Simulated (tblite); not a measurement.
# C16H2F4N2S4: the cost of one run

Programs: tblite 0.8.0 and PySCF 2.14.0, with routines of our own; each step states its level. All values are computed. Atoms count from 0.

## (1) The starting structure

28 atoms, charge 0, multiplicity 1; geometry from: force field, distance geometry or constructed start.

## (2) Relaxing the molecule with GFN2-xTB

Job settings and geometry (Å):

```
{"job": {"kind": "relax", "xc": "GFN2-xTB", "basis": "xTB"}, "charge": 0, "multiplicity": 1}
N     -8.337200    -0.312400     2.381500
C     -7.349200    -0.347900     1.782400
C     -6.112100    -0.398600     1.072200
S     -4.593400    -0.072900     1.767700
C     -3.744800    -0.343900     0.290100
C     -2.300400    -0.216000     0.206400
C     -1.430400     0.116700     1.234700
C     -0.068700     0.151100     0.802700
S      1.459400     0.479200     1.558100
C      2.294400     0.214500     0.076700
C      3.741800     0.341400    -0.004600
S      4.590100     0.076000    -1.490000
C      6.114000     0.397600    -0.782300
C      7.348100     0.351000    -1.508100
N      8.339700     0.317100    -2.099100
C      5.986900     0.697200     0.547700
F      7.023600     0.991200     1.343600
C      4.652900     0.663400     0.984900
F      4.327900     0.935500     2.262000
C      1.433300    -0.114400    -0.951200
C      0.069900    -0.144900    -0.515500
S     -1.457500    -0.480100    -1.274500
C     -4.650500    -0.662800    -0.695200
F     -4.332600    -0.939300    -1.976600
C     -5.988300    -0.694100    -0.256300
F     -7.029300    -0.990700    -1.056000
H     -1.725800     0.328600     2.257600
H      1.725900    -0.326100    -1.972900
```

On the command line:

```sh
$ OMP_NUM_THREADS=2 python large_run.py task.json out
```

One launch serves the whole session: the jobs run in the order shown.

Q: Estimate the wall time and peak memory of this first job on 2 threads of Intel Xeon at 2.50GHz, shared host.

About 4 s, with a peak of 0.18 GiB.
